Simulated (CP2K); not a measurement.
# CH7BrPSi+ (SMILES C[Si@@H]([P@H3+])Br) at PM3

Aim: the energy difference between two shapes of CH7BrPSi+ at PM3, from 2 runs. 

The results are computed with CP2K 2026.2.

3 further runs of the same task are left out: 2 that didn't finish, 1 set aside as unsound or not needed.

## (1) The molecule

CH7BrPSi+ has 11 atoms, charge +1, and is taken as a singlet. As SMILES, `C[Si@@H]([P@H3+])Br`. Geometry: relaxed at GFN2-xTB.

Bond lengths: C1–Si2 1.884 Å, Si2–P3 2.388 Å, Si2–Br4 2.205 Å, C1–H5 1.089 Å, C1–H6 1.091 Å, C1–H7 1.089 Å, Si2–H8 1.453 Å, P3–H9 1.377 Å, P3–H10 1.377 Å, P3–H11 1.378 Å. Some angles: C1–Si2–P3 102.3°, C1–Si2–Br4 114.6°, P3–Si2–Br4 100.8°, C1–Si2–H8 122.8°, P3–Si2–H8 100.6°, Br4–Si2–H8 111.4°, Si2–C1–H5 112.2°, Si2–C1–H6 111.4°, Si2–C1–H7 110.9°, Si2–P3–H9 117.2°.

## (2) Energy and forces at PM3

Input file gas.inp:

```
&GLOBAL
 PROJECT gas
 RUN_TYPE ENERGY_FORCE
 PRINT_LEVEL MEDIUM
&END GLOBAL

&FORCE_EVAL
 METHOD QS
 &DFT
  CHARGE 1
  # Quickstep
  &QS
   METHOD PM3
   EPS_DEFAULT 1.0E-10
   &SE
    &COULOMB
     CUTOFF [angstrom] 50
     RC_RANGE [angstrom] 0
    &END COULOMB
    &EXCHANGE
     CUTOFF [angstrom] 50
     RC_RANGE [angstrom] 0
    &END EXCHANGE
   &END SE
  &END QS
  # isolated system
  &POISSON
   PERIODIC NONE
   POISSON_SOLVER ANALYTIC
  &END POISSON
  # self-consistent field
  &SCF
   SCF_GUESS ATOMIC
   EPS_SCF 1.0E-06
   MAX_SCF 50
   &OT
    MINIMIZER DIIS
    PRECONDITIONER FULL_ALL
   &END OT
   &OUTER_SCF
    EPS_SCF 1.0E-06
    MAX_SCF 8
   &END OUTER_SCF
  &END SCF
  &PRINT
   &MOMENTS
    PERIODIC F
    REFERENCE COM
    MAX_MOMENT 1
   &END MOMENTS
   &MO_CUBES
    NLUMO 1
    NHOMO -1
    WRITE_CUBE F
   &END MO_CUBES
   &HIRSHFELD OFF
   &END HIRSHFELD
  &END PRINT
 &END DFT
 &SUBSYS
  &CELL
   ABC 13.2 13.6 15.1
   PERIODIC NONE
  &END CELL
  &COORD
   C     -0.664700     0.452820     1.536650
   Si    -0.344520    -0.909040     0.274460
   P      0.626680     0.298340    -1.542910
   Br     1.308600    -2.271790     0.794470
   H     -1.336100     1.219440     1.153570
   H      0.263820     0.937710     1.842340
   H     -1.121190     0.046830     2.437760
   H     -1.415100    -1.611210    -0.413510
   H      1.799000     0.976680    -1.294210
   H     -0.118360     1.291750    -2.139090
   H      1.001870    -0.431510    -2.649530
  &END COORD
  &TOPOLOGY
   &CENTER_COORDINATES
   &END CENTER_COORDINATES
  &END TOPOLOGY
 &END SUBSYS
 # extra output
 &PRINT
  &FORCES ON
  &END FORCES
 &END PRINT
&END FORCE_EVAL
```

The run is started by

```sh
OMP_NUM_THREADS=1 cp2k.psmp gas.inp > gas.out
```

Output, shortened:

```text
CP2K| version string:                                       CP2K version 2026.2
[...]
 GLOBAL| Method name                                                        CP2K
[...]
 GLOBAL| Run type                                                   ENERGY_FORCE
[...]
                             - Atoms:                                         11
[...]
                             - Spherical basis functions:                     23
[...]
 Number of electrons:                                                         26
[...]
     1 OT DIIS     0.15E+00    0.0     0.36323130       -24.0421626165 -2.40E+01
[...]
     6 OT DIIS     0.15E+00    0.0     0.00000073       -28.2377416340 -1.07E-09
  *** SCF run converged in     6 steps ***
  Core-core repulsion energy [eV]:                           1406.38858067196725
  Core Hamiltonian energy [eV]:                             -1175.68441571147014
  Two-electron integral energy [eV]:                        -1998.18438360925006
  Electronic energy [eV]:                                   -2174.77660751609528
  Total energy [eV]:                                         -768.38802684412792
  Atomic reference energy [eV]:                               773.39325088617773
  Heat of formation [kcal/mol]:                               115.42321757602076
[...]
 SE_DIPOLE| Moment [Debye]          3.77634746      -7.31164415       5.39644643
 SE_DIPOLE| Derivative [a.u.]       0.00000000       0.00000000       0.00000000
 *** WARNING in qs_scf_post_se.F:140 :: Printing of MO cube files not ***
 *** implemented for Semi-Empirical method.                           ***
 ENERGY| Total FORCE_EVAL ( QS ) energy [hartree]            -28.237741634004074
 FORCES| Atomic forces [hartree/bohr]
 FORCES|   Atom     x               y               z               |f|
 FORCES|      1  5.36394123E-03 -1.59143359E-02 -1.10037334E-02   2.00778510E-02
 FORCES|      2  1.35241868E-02  2.69646860E-02 -7.99777785E-03   3.12083702E-02
 FORCES|      3  1.47642898E-02  1.12820365E-02 -2.50967270E-02   3.12268204E-02
 FORCES|      4 -4.31300824E-03  1.47715855E-03  1.28287313E-03   4.73601108E-03
 FORCES|      5 -3.65946748E-03  3.05967341E-03 -1.84115356E-03   5.11303727E-03
 FORCES|      6  2.49496260E-03  2.07592573E-03  2.08634127E-03   3.85838385E-03
 FORCES|      7 -3.09607577E-03 -3.31971099E-03  5.48149477E-03   7.11708867E-03
 FORCES|      8 -4.32235011E-03 -3.36672746E-03  1.14832460E-03   5.59787581E-03
 FORCES|      9 -1.95766169E-02 -1.21734054E-02  1.40494032E-03   2.30956616E-02
 FORCES|     10  7.21785388E-03 -1.75215323E-02  1.41738350E-02   2.36643002E-02
 FORCES|     11 -8.39771586E-03  7.43623177E-03  2.03615828E-02   2.32467896E-02
 FORCES| Sum    -1.80411242E-16 -1.11716192E-15  9.02056208E-17
 FORCES| Total atomic force                                       1.13522510E-15
[...]
```

Wall time 0.73 s (1 thread of Arm Neoverse V1, shared host).

## (3) The distorted shape at the same level

Input file gas.inp:

```
&GLOBAL
  PROJECT gas
  RUN_TYPE ENERGY_FORCE
  PRINT_LEVEL MEDIUM
&END GLOBAL

&FORCE_EVAL
  METHOD Quickstep
  &DFT
    CHARGE 1
    # Quickstep
    &QS
      METHOD PM3
      EPS_DEFAULT 1.0E-10
      &SE
        &COULOMB
          CUTOFF [angstrom] 50
          RC_RANGE [angstrom] 0
        &END COULOMB
        &EXCHANGE
          CUTOFF [angstrom] 50
          RC_RANGE [angstrom] 0
        &END EXCHANGE
      &END SE
    &END QS
    &POISSON
      PERIODIC NONE
      POISSON_SOLVER ANALYTIC
    &END POISSON
    &SCF
      SCF_GUESS ATOMIC
      EPS_SCF 1.0E-06
      MAX_SCF 50
      &OT
        MINIMIZER DIIS
        PRECONDITIONER FULL_ALL
      &END OT
      &OUTER_SCF
        EPS_SCF 1.0E-06
        MAX_SCF 8
      &END OUTER_SCF
    &END SCF
    &PRINT
      &MOMENTS
        PERIODIC F
        REFERENCE COM
        MAX_MOMENT 1
      &END MOMENTS
      &MO_CUBES
        NLUMO 1
        NHOMO -1
        WRITE_CUBE F
      &END MO_CUBES
      &HIRSHFELD OFF
      &END HIRSHFELD
    &END PRINT
  &END DFT
  &SUBSYS
    # box in angstrom
    &CELL
      ABC 13.3 13.6 15
      PERIODIC NONE
    &END CELL
    &COORD
      C     -0.722063     0.390043     1.544869
      Si    -0.241335    -0.889218     0.232242
      P      0.613197     0.322044    -1.560757
      Br     1.346674    -2.298131     0.913763
      H     -1.288299     1.099389     1.238487
      H      0.389602     0.880346     1.700202
      H     -1.151830     0.106570     2.378300
      H     -1.398899    -1.751314    -0.306462
      H      1.903214     0.929509    -1.348786
      H     -0.092612     1.279074    -2.145072
      H      1.113964    -0.489413    -2.659114
    &END COORD
    &TOPOLOGY
      &CENTER_COORDINATES
      &END CENTER_COORDINATES
    &END TOPOLOGY
  &END SUBSYS
  &PRINT
    &FORCES ON
    &END FORCES
  &END PRINT
&END FORCE_EVAL
```

The run is started by

```sh
OMP_NUM_THREADS=1 cp2k.psmp gas.inp > gas.out
```

Output, shortened:

```text
CP2K| version string:                                       CP2K version 2026.2
[...]
 GLOBAL| Method name                                                        CP2K
[...]
 GLOBAL| Run type                                                   ENERGY_FORCE
[...]
                             - Atoms:                                         11
[...]
                             - Spherical basis functions:                     23
[...]
 Number of electrons:                                                         26
[...]
     1 OT DIIS     0.15E+00    0.0     0.35781932       -24.0256157088 -2.40E+01
[...]
     6 OT DIIS     0.15E+00    0.0     0.00000072       -28.1918514062 -9.50E-10
  *** SCF run converged in     6 steps ***
  Core-core repulsion energy [eV]:                           1402.25299180686102
  Core Hamiltonian energy [eV]:                             -1174.99775306686706
  Two-electron integral energy [eV]:                        -1988.78905796238382
  Electronic energy [eV]:                                   -2169.39228204805886
  Total energy [eV]:                                         -767.13929024119795
  Atomic reference energy [eV]:                               773.39325088617773
  Heat of formation [kcal/mol]:                               144.21977001887353
[...]
 SE_DIPOLE| Moment [Debye]          3.38884630      -7.93343934       6.67951136
 SE_DIPOLE| Derivative [a.u.]       0.00000000       0.00000000       0.00000000
 *** WARNING in qs_scf_post_se.F:140 :: Printing of MO cube files not ***
 *** implemented for Semi-Empirical method.                           ***
 ENERGY| Total FORCE_EVAL ( QS ) energy [hartree]            -28.191851406239145
[...]
```

Wall time 0.73 s (1 thread of Arm Neoverse V1, shared host).

## (4) Results

At PM3:

| quantity | value |
| --- | --- |
| first shape: total energy | -28.23774 Eh |
| first shape: heat of formation at this unrelaxed shape | 115.4 kcal/mol |
| first shape: largest force on an atom | 1.606 eV/Å |
| distorted shape: total energy | -28.19185 Eh |
| distorted shape: heat of formation at this unrelaxed shape | 144.2 kcal/mol |
| distorted shape: largest force on an atom | 9.249 eV/Å |
| energy change with the atoms displaced | 1.249 eV |

In words: With the atoms displaced the energy rises by 1.25 eV (29 kcal/mol). The first shape isn't relaxed at this level, so the change isn't measured from a minimum. The largest force (first shape) is 1.61 eV/Å: the shape isn't a stationary point for this species at this level.
